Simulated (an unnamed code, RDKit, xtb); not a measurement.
# CH10BrNSi3: which of the isomers drawn lies lowest?

Which of a sample of isomers of CH10BrNSi3 is the most stable in the gas at 298.15 K, and what are its properties? The sample is small against all isomers, and the most stable one of this formula need not be in it.

The funnel: GFN2-xTB relaxations, single points with a density functional, relaxations at r2SCAN-D4/def2-SVP, harmonic vibrations (at GFN2-xTB), and a last energy at a higher level. All values are calculated.

## (1) Candidates

Isomers were taken from a list of plausible structures; this is a sample, not all of them. That gives 8 candidates.

```
label                       SMILES     spin
 c132    N[Si@@H](C[SiH3])[SiH2]Br  singlet
 c147     C[SiH2]N([SiH3])[SiH2]Br  singlet
 c528    N[Si@@H]([SiH3])C[SiH2]Br  singlet
 c552    C[Si@@H](N)[SiH2][SiH2]Br  singlet
 c565     [SiH3]CN([SiH3])[SiH2]Br  singlet
 c600       CN[SiH2][SiH2][SiH2]Br  singlet
 c678    C[Si@@H]([SiH2]N)[SiH2]Br  singlet
 c909  C[Si@@H](Br)N([SiH3])[SiH3]  singlet
```

Candidates are built by distance geometry, with a force field where one applies, in up to four conformers (letters a to d).

## (2) Search with GFN2-xTB

All 29 starts are relaxed the same way. One of them, c565b (taken from a list of plausible isomers, embedded by distance geometry and MMFF94), in full:

The input, start.xyz:

```xyz
16
c565b
C      0.604929    -0.155754    -0.694127
Br     0.565349    -2.916557     2.240884
N      1.262386    -0.275646     0.585677
Si     0.528130    -1.724691    -1.745639
Si     2.957304    -0.136376     0.873004
Si     0.515507    -0.813613     2.106690
H      0.015717    -1.438818    -3.071980
H      1.969712    -2.241722    -1.950278
H     -0.265298    -2.794406    -1.119983
H      1.042181     0.623386    -1.289071
H     -0.451211     0.160941    -0.543692
H      3.551090    -1.442538     1.165211
H      3.519977     0.379871    -0.411146
H      3.231581     0.892384     1.939956
H      1.192568    -0.176062     3.257946
H     -0.871277    -0.352729     2.006085
```

The run is started by

```sh
$ xtb start.xyz --gfn 2 --opt
```

What it wrote (excerpt; [...] marks lines left out):

```text
* xtb version 6.7.1
[...]
          :  # basis functions                  58          :
[...]
          :  # electrons                        38          :
[...]
          :  Hamiltonian                  GFN2-xTB          :
[...]
          :  net charge                          0          :
          :  unpaired electrons                  0          :
[...]
   *** convergence criteria satisfied after 16 iterations ***
[...]
   *** GEOMETRY OPTIMIZATION CONVERGED AFTER 23 ITERATIONS ***
[...]
   *** convergence criteria satisfied after 3 iterations ***
[...]
         ::                     SUMMARY                     ::
         :::::::::::::::::::::::::::::::::::::::::::::::::::::
         :: total energy             -19.537132830202 Eh    ::
         :: gradient norm              0.000643836619 Eh/a0 ::
         :: HOMO-LUMO gap              4.327564662363 eV    ::
         ::.................................................::
         :: SCC energy               -19.705953360800 Eh    ::
         :: -> isotropic ES            0.058022186275 Eh    ::
         :: -> anisotropic ES         -0.006984681409 Eh    ::
         :: -> anisotropic XC         -0.018721780062 Eh    ::
         :: -> dispersion             -0.016704443153 Eh    ::
         :: repulsion energy           0.168820530598 Eh    ::
         :: add. restraining           0.000000000000 Eh    ::
         :: total charge              -0.000000000000 e     ::
         :::::::::::::::::::::::::::::::::::::::::::::::::::::
[...]
        19        2.0000           -0.3705917             -10.0843 (HOMO)
        20                         -0.2115566              -5.7567 (LUMO)
[...]
     #   Z          covCN         q      C6AA      α(0)
     1   6          3.728    -0.072    21.977     6.693
     2  35          0.829    -0.216   190.794    22.270
     3   7          2.555    -0.423    31.045     8.275
     4  14          3.636     0.447    98.978    19.082
     5  14          3.793     0.515    96.487    18.794
     6  14          3.712     0.553    95.830    18.745
     7   1          0.918    -0.100     5.556     3.687
     8   1          0.919    -0.089     5.183     3.561
     9   1          0.918    -0.083     5.013     3.502
    10   1          0.924    -0.001     3.080     2.744
    11   1          0.924    -0.006     3.164     2.782
    12   1          0.918    -0.095     5.385     3.629
    13   1          0.919    -0.112     6.005     3.833
    14   1          0.919    -0.112     6.001     3.831
[...]
     #   Z sym  total        # sym  WBO       # sym  WBO       # sym  WBO
 ---------------------------------------------------------------------------
     1   6      3.945 --     3      1.034    11      0.988    10      0.985
                             4      0.877
     2  35      1.202 --     6      1.084
     3   7      3.310 --     6      1.061     1      1.034     5      1.013
     4  14      3.597 --     9      0.900     8      0.900     7      0.895
                             1      0.877
     5  14      3.676 --     3      1.013    14      0.890    12      0.888
                            13      0.884
     6  14      3.886 --     2      1.084     3      1.061    15      0.873
                            16      0.872
     7   1      0.990 --     4      0.895
     8   1      0.992 --     4      0.900
     9   1      0.993 --     4      0.900
[...]
molecular dipole:
                 x           y           z       tot (Debye)
 q only:        0.096       0.199      -0.419
   full:       -0.108       2.102      -0.868       5.786
molecular quadrupole (traceless):
[...]
          | TOTAL ENERGY              -19.537132830202 Eh   |
          | GRADIENT NORM               0.000643836619 Eh/α |
          | HOMO-LUMO GAP               4.327564662363 eV   |
           -------------------------------------------------
[...]
```

Hardware: 4 threads of Arm Neoverse V1, shared host.

## (3) The minima found

29 of the 29 relaxations converged; 1 ended on a minimum already found. 28 distinct structures remain, the lowest 22 here:

```
label  start                 SMILES after     spin  energy (kcal/mol)
c147b  drawn     C[SiH2]N([SiH3])[SiH2]Br  singlet                0.0
c147c  drawn     C[SiH2]N([SiH3])[SiH2]Br  singlet                0.1
c147a  drawn     C[SiH2]N([SiH3])[SiH2]Br  singlet                0.2
c147d  drawn     C[SiH2]N([SiH3])[SiH2]Br  singlet                0.6
c909c  drawn  C[Si@@H](Br)N([SiH3])[SiH3]  singlet                1.4
c909b  drawn  C[Si@@H](Br)N([SiH3])[SiH3]  singlet                1.6
c909a  drawn  C[Si@@H](Br)N([SiH3])[SiH3]  singlet                1.7
c565b  drawn     [SiH3]CN([SiH3])[SiH2]Br  singlet               16.5
c565a  drawn     [SiH3]CN([SiH3])[SiH2]Br  singlet               17.0
c132d  drawn    N[Si@@H](C[SiH3])[SiH2]Br  singlet               49.1
c132b  drawn    N[Si@@H](C[SiH3])[SiH2]Br  singlet               50.3
c528b  drawn    N[Si@@H]([SiH3])C[SiH2]Br  singlet               50.5
c132c  drawn    N[Si@@H](C[SiH3])[SiH2]Br  singlet               50.6
c528d  drawn    N[Si@@H]([SiH3])C[SiH2]Br  singlet               50.8
c528c  drawn    N[Si@@H]([SiH3])C[SiH2]Br  singlet               50.9
c528a  drawn    N[Si@@H]([SiH3])C[SiH2]Br  singlet               51.5
c600c  drawn       CN[SiH2][SiH2][SiH2]Br  singlet               52.8
c600a  drawn       CN[SiH2][SiH2][SiH2]Br  singlet               52.8
c600b  drawn       CN[SiH2][SiH2][SiH2]Br  singlet               53.0
c600d  drawn       CN[SiH2][SiH2][SiH2]Br  singlet               53.5
c678a  drawn    C[Si@@H]([SiH2]N)[SiH2]Br  singlet               56.7
c678b  drawn    C[Si@@H]([SiH2]N)[SiH2]Br  singlet               56.7
```

## (4) Second filter: single points

A choice of the minima (the low ones first, few conformers of a pattern, up to a cap) and the lowest that fell apart get a single point at r2SCAN-D4/def2-SVP on the tight-binding geometry, and one at HF/STO-3G for comparison. The lowest singlets are also tried as triplets at the same geometry (label ending in t). Within 30 kcal/mol but not screened, among others: c147a, c147d, c909a. The first, c147b:

The input, input.yaml:

```yaml
crystal:
  periodic: [false, false, false]
  atoms:
    - symbol: C
      position_ang: [0.014034, 1.592251, 3.085447]
    - symbol: Br
      position_ang: [-2.899434, -1.693573, -0.688668]
    - symbol: "N"
      position_ang: [-0.539364, -0.610779, 1.169680]
    - symbol: Si
      position_ang: [-1.134872, 0.938589, 1.735149]
    - symbol: Si
      position_ang: [1.105034, -0.780270, 0.603167]
    - symbol: Si
      position_ang: [-1.605341, -1.959755, 1.073577]
    - symbol: H
      position_ang: [-0.336234, 2.554125, 3.444979]
    - symbol: H
      position_ang: [1.025712, 1.724616, 2.715342]
    - symbol: H
      position_ang: [0.059860, 0.918250, 3.936182]
    - symbol: H
      position_ang: [-1.198187, 1.838062, 0.580134]
    - symbol: H
      position_ang: [-2.480059, 0.701985, 2.271211]
    - symbol: H
      position_ang: [1.612853, 0.558980, 0.332810]
    - symbol: H
      position_ang: [1.086893, -1.589127, -0.615260]
    - symbol: H
      position_ang: [1.862737, -1.462102, 1.655612]
    - symbol: H
      position_ang: [-0.861600, -3.184498, 0.844448]
    - symbol: H
      position_ang: [-2.499167, -2.001091, 2.217448]
basis:
  gaussian: {orbitals: def2-SVP}
hamiltonian: {xc: r2scan, dispersion: d4}
scf: {lower_state_search: "off"}
```

The run is started by

```sh
$ dft run input.yaml --threads 4 --pin off --max-ram 7830MiB --events-out events.jsonl --progress --plain --runs-dir runs
```

What it wrote (excerpt; [...] marks lines left out):

```text
Warning: RAYON_NUM_THREADS=4 ignored (pool sized by the plan → 4); use --threads N
Functional definition: r2SCAN
  name "r2SCAN"
[...]
1843 factors; their error is unknown
[...]
mean field -96350.60177035 eV, -3540.8193062768 hartree, gradient 3.7e-6 eV, S^2 0.000000; 0 other end points of the search recorded, 0 dependent functions left out
reference -96350.60178281 eV, -3540.8193067348 hartree; 50, 50 occupied and 114, 114 virtual orbitals, 1843 factors
Total energy: -96350.73489328 eV, -3540.8241984543 hartree
Checks for a lower state left out: stability, starts, cluster_reference, orbital_swaps, neighbouring_geometries, increment
```

Run time: 2.5 s. Hardware: 4 threads of Arm Neoverse V1, shared host; peak memory 0.26 GiB.

Relative energies in kcal/mol, each column from its lowest structure that stays in one piece:

```
 label                       SMILES     spin  GFN2-xTB  HF/STO-3G  r2SCAN-D4/def2-SVP
 c909c  C[Si@@H](Br)N([SiH3])[SiH3]  singlet       1.4        0.1                 0.0
 c909b  C[Si@@H](Br)N([SiH3])[SiH3]  singlet       1.6        0.3                 0.5
 c147b     C[SiH2]N([SiH3])[SiH2]Br  singlet       0.0        0.0                 0.9
 c147c     C[SiH2]N([SiH3])[SiH2]Br  singlet       0.1        0.0                 1.0
 c565b     [SiH3]CN([SiH3])[SiH2]Br  singlet      16.5       28.3                35.9
 c565a     [SiH3]CN([SiH3])[SiH2]Br  singlet      17.0       30.1                36.6
c909ct  C[Si@@H](Br)N([SiH3])[SiH3]  triplet         –          –               133.9
c147bt     C[SiH2]N([SiH3])[SiH2]Br  triplet         –          –               134.2
```

Measured from c909c, GFN2-xTB misplaces c565a by 21 kcal/mol against r2SCAN-D4/def2-SVP, so minima dropped on its energies alone could hide the lowest isomer.

## (5) Third filter: density-functional geometries

3 candidates are relaxed at r2SCAN-D4/def2-SVP (chosen among the lowest in one piece, one conformer a pattern). The first, c909c:

The input, input.yaml:

```yaml
crystal:
  periodic: [false, false, false]
  atoms:
    - {symbol: C, position_ang: [1.981414, 0.537581, 2.374182]}
    - {symbol: Br, position_ang: [1.381317, 1.682839, -0.664985]}
    - {symbol: N, position_ang: [0.605511, -1.253791, 0.356765]}
    - {symbol: Si, position_ang: [0.722938, 0.352109, 0.985036]}
    - {symbol: Si, position_ang: [-0.697187, -1.600398, -0.759111]}
    - {symbol: Si, position_ang: [1.919434, -2.381271, 0.607554]}
    - {symbol: H, position_ang: [2.978844, 0.250204, 2.053696]}
    - {symbol: H, position_ang: [1.715557, -0.074497, 3.229187]}
    - {symbol: H, position_ang: [2.025051, 1.571623, 2.704738]}
    - {symbol: H, position_ang: [-0.605084, 0.833291, 1.346489]}
    - {symbol: H, position_ang: [-0.301964, -1.181088, -2.103148]}
    - {symbol: H, position_ang: [-0.948108, -3.032731, -0.671779]}
    - {symbol: H, position_ang: [-1.851237, -0.828627, -0.299014]}
    - {symbol: H, position_ang: [2.036558, -2.582725, 2.053247]}
    - {symbol: H, position_ang: [3.153817, -1.806545, 0.067436]}
    - {symbol: H, position_ang: [1.565741, -3.612473, -0.084441]}
basis:
  gaussian: {orbitals: def2-SVP}
hamiltonian: {xc: {name: r2SCAN}, dispersion: d4}
relax: {f_tol: 0.006}
scf: {lower_state_search: off}
```

The run is started by

```sh
$ dft run input.yaml --threads 4 --pin off --max-ram 7830MiB --events-out events.jsonl --progress --plain --runs-dir runs
```

What it wrote (excerpt; [...] marks lines left out):

```text
Warning: RAYON_NUM_THREADS=4 ignored (pool sized by the plan → 4); use --threads N
[...]
[... 2 set-up lines as earlier in the session ...]
[...]
1843 factors; their error is unknown
[...]
mean field -96350.63865063 eV, -3540.8206616023 hartree, gradient 4.9e-6 eV, S^2 0.000000; 0 other end points of the search recorded, 0 dependent functions left out
[...]
reference -96350.63866305 eV, -3540.8206620585 hartree; 50, 50 occupied and 114, 114 virtual orbitals, 1843 factors
relax step   1: F+E_penalty+E_count = -96350.77568175 eV  Δ(F+E_penalty+E_count) = +0.000e0 eV  max|allowed force component| = 6.636e-1 eV/Å  Δτ_max = 0.0000 Å  (18 SCF iters, accepted)
[...]
relax step   4: F+E_penalty+E_count = -96350.94119580 eV  Δ(F+E_penalty+E_count) = -2.185e-3 eV  max|allowed force component| = 2.736e-2 eV/Å  Δτ_max = 0.0167 Å  (20 SCF iters, accepted)
[...]
Atom 7 at     1.747650    -0.162717     3.209146 Å, force     0.000335     0.000308     0.000535 eV/Å
Atom 8 at     2.003435     1.551307     2.778002 Å, force    -0.000188    -0.000250    -0.000471 eV/Å
Atom 9 at    -0.660048     0.810186     1.515760 Å, force    -0.000477     0.000785    -0.001309 eV/Å
Atom 10 at    -0.169496    -1.784127    -2.146680 Å, force    -0.000637    -0.000015     0.001488 eV/Å
Atom 11 at    -1.317097    -2.905896    -0.334931 Å, force     0.000909     0.001218    -0.000498 eV/Å
Atom 12 at    -1.681418    -0.522209    -0.712207 Å, force     0.000723    -0.000836     0.000388 eV/Å
Atom 13 at     2.122089    -2.731896     2.002568 Å, force     0.000395     0.000751    -0.000309 eV/Å
Atom 14 at     3.247152    -1.773378     0.086990 Å, force    -0.000180     0.000270    -0.000021 eV/Å
Atom 15 at     1.616818    -3.552113    -0.233085 Å, force    -0.000025     0.000495     0.000589 eV/Å
Dipole moment:     0.049857    -0.233616     0.337281 e Å
Checks for a lower state left out: stability, starts, cluster_reference, orbital_swaps, neighbouring_geometries, increment
```

It took 52 s on 4 threads of Arm Neoverse V1, shared host; peak memory 0.27 GiB.

Energy change by step (eV): 0.0000, -0.1511, -0.1633, -0.1655, -0.1737, -0.1715, -0.1792, -0.1825, -0.1836, -0.1847, -0.1856, -0.1857, -0.1859, -0.1859, -0.1859.

After the run. Bond lengths: C1–Si4 1.863 Å, Br2–Si4 2.255 Å, N3–Si4 1.744 Å, N3–Si5 1.766 Å, N3–Si6 1.762 Å, C1–H7 1.102 Å, C1–H8 1.102 Å, C1–H9 1.101 Å, Si4–H10 1.487 Å, Si5–H11 1.493 Å, Si5–H12 1.493 Å, Si5–H13 1.491 Å, Si6–H14 1.494 Å, Si6–H15 1.494 Å, Si6–H16 1.493 Å. Some angles: C1–Si4–Br2 108.1°, C1–Si4–N3 111.2°, Br2–Si4–N3 109.8°, Si4–N3–Si5 119.4°, Si4–N3–Si6 121.5°, Si5–N3–Si6 118.3°, C1–Si4–H10 112.3°, Br2–Si4–H10 105.3°, N3–Si4–H10 109.9°, Si4–C1–H7 111.8°.

## (6) After refinement

```
label     spin  r2SCAN-D4/def2-SVP (kcal/mol)  r2SCAN-D4/def2-SVP, relaxed (kcal/mol)  time
c909c  singlet                            0.0                                     0.0  52 s
c147b  singlet                            0.9                                     1.3  64 s
c565b  singlet                           35.9                                    35.8  67 s
```

c909c: Bond lengths: C1–Si4 1.863 Å, Br2–Si4 2.255 Å, N3–Si4 1.744 Å, N3–Si5 1.766 Å, N3–Si6 1.762 Å, C1–H7 1.102 Å, C1–H8 1.102 Å, C1–H9 1.101 Å, Si4–H10 1.487 Å, Si5–H11 1.493 Å, Si5–H12 1.493 Å, Si5–H13 1.491 Å, Si6–H14 1.494 Å, Si6–H15 1.494 Å, Si6–H16 1.493 Å. Some angles: C1–Si4–Br2 108.1°, C1–Si4–N3 111.2°, Br2–Si4–N3 109.8°, Si4–N3–Si5 119.4°, Si4–N3–Si6 121.5°, Si5–N3–Si6 118.3°, C1–Si4–H10 112.3°, Br2–Si4–H10 105.3°, N3–Si4–H10 109.9°, Si4–C1–H7 111.8°.

c147b: Bond lengths: C1–Si4 1.871 Å, N3–Si4 1.772 Å, N3–Si5 1.763 Å, Br2–Si6 2.243 Å, N3–Si6 1.735 Å, C1–H7 1.102 Å, C1–H8 1.102 Å, C1–H9 1.102 Å, Si4–H10 1.494 Å, Si4–H11 1.494 Å, Si5–H12 1.493 Å, Si5–H13 1.493 Å, Si5–H14 1.495 Å, Si6–H15 1.489 Å, Si6–H16 1.486 Å. Some angles: C1–Si4–N3 110.8°, Si4–N3–Si5 119.7°, Si4–N3–Si6 120.3°, Si5–N3–Si6 119.6°, Br2–Si6–N3 111.8°, C1–Si4–H10 109.9°, C1–Si4–H11 110.9°, N3–Si4–H10 109.9°, N3–Si4–H11 106.3°, Si4–C1–H7 110.7°.

c565b: Bond lengths: C1–N3 1.482 Å, C1–Si4 1.911 Å, N3–Si5 1.758 Å, Br2–Si6 2.253 Å, N3–Si6 1.731 Å, Si4–H7 1.496 Å, Si4–H8 1.492 Å, Si4–H9 1.491 Å, C1–H10 1.107 Å, C1–H11 1.107 Å, Si5–H12 1.495 Å, Si5–H13 1.496 Å, Si5–H14 1.489 Å, Si6–H15 1.484 Å, Si6–H16 1.488 Å. Some angles: C1–N3–Si5 116.3°, C1–N3–Si6 120.3°, Si5–N3–Si6 123.0°, N3–C1–Si4 115.5°, Br2–Si6–N3 113.4°, N3–C1–H10 109.2°, N3–C1–H11 110.0°, Si4–C1–H10 108.3°, Si4–C1–H11 108.7°, C1–Si4–H7 108.3°.

## (7) Harmonic analysis of the finalists

The lowest few in one piece go on as finalists. In this search the thermal terms come from GFN2-xTB at its own nearest minimum. The first, c909c:

The input, start.xyz:

```xyz
16
c909c
C      1.978760     0.525107     2.379274
Br     1.219459     1.886859    -0.575884
N      0.623495    -1.202090     0.368300
Si     0.689423     0.405827     1.039328
Si    -0.676272    -1.622930    -0.751166
Si     1.952469    -2.340358     0.571296
H      2.986182     0.291930     1.999141
H      1.747650    -0.162717     3.209146
H      2.003435     1.551307     2.778002
H     -0.660048     0.810186     1.515760
H     -0.169496    -1.784127    -2.146680
H     -1.317097    -2.905896    -0.334931
H     -1.681418    -0.522209    -0.712207
H      2.122089    -2.731896     2.002568
H      3.247152    -1.773378     0.086990
H      1.616818    -3.552113    -0.233085
```

The run is started by

```sh
$ xtb start.xyz --gfn 2 --ohess tight
```

What it wrote (excerpt; [...] marks lines left out):

```text
* xtb version 6.7.1
[...]
          :  # basis functions                  58          :
[...]
          :  # electrons                        38          :
[...]
          :  Hamiltonian                  GFN2-xTB          :
[...]
          :  net charge                          0          :
          :  unpaired electrons                  0          :
[...]
   *** convergence criteria satisfied after 16 iterations ***
[...]
   *** GEOMETRY OPTIMIZATION CONVERGED AFTER 19 ITERATIONS ***
[...]
   *** convergence criteria satisfied after 3 iterations ***
[...]
         ::                     SUMMARY                     ::
         :::::::::::::::::::::::::::::::::::::::::::::::::::::
         :: total energy             -19.561172139871 Eh    ::
         :: gradient norm              0.000728951423 Eh/a0 ::
         :: HOMO-LUMO gap              4.850100482911 eV    ::
         ::.................................................::
         :: SCC energy               -19.741545278424 Eh    ::
         :: -> isotropic ES            0.066168051976 Eh    ::
         :: -> anisotropic ES         -0.007189925239 Eh    ::
         :: -> anisotropic XC         -0.022363572883 Eh    ::
         :: -> dispersion             -0.016514742498 Eh    ::
         :: repulsion energy           0.180373138554 Eh    ::
         :: add. restraining           0.000000000000 Eh    ::
         :: total charge              -0.000000000000 e     ::
         :::::::::::::::::::::::::::::::::::::::::::::::::::::
[...]
        19        2.0000           -0.3938250             -10.7165 (HOMO)
        20                         -0.2155870              -5.8664 (LUMO)
[...]
molecular dipole:
                 x           y           z       tot (Debye)
 q only:       -0.123      -0.540       0.226
   full:       -0.382      -1.770       1.544       6.049
molecular quadrupole (traceless):
[...]
          | TOTAL ENERGY              -19.561172139902 Eh   |
          | TOTAL ENTHALPY            -19.447078444994 Eh   |
          | TOTAL FREE ENERGY         -19.498440793714 Eh   |
          | GRADIENT NORM               0.000729173002 Eh/α |
[...]
```

Hardware: 4 threads of Arm Neoverse V1, shared host.

## (8) Thermal terms of the finalists

As xtb prints them, at 298.15 K, with its own treatment of low modes:

```
label                       SMILES     spin  lowest mode (cm⁻¹)  zero-point (kcal/mol)  G − E (kcal/mol)
c909c  C[Si@@H](Br)N([SiH3])[SiH3]  singlet                  14                   63.6              39.4
c147b     C[SiH2]N([SiH3])[SiH2]Br  singlet                   3                   63.9              39.4
c565b     [SiH3]CN([SiH3])[SiH2]Br  singlet                  27                   62.6              38.7
```

(Continued in part 2 of 2.)
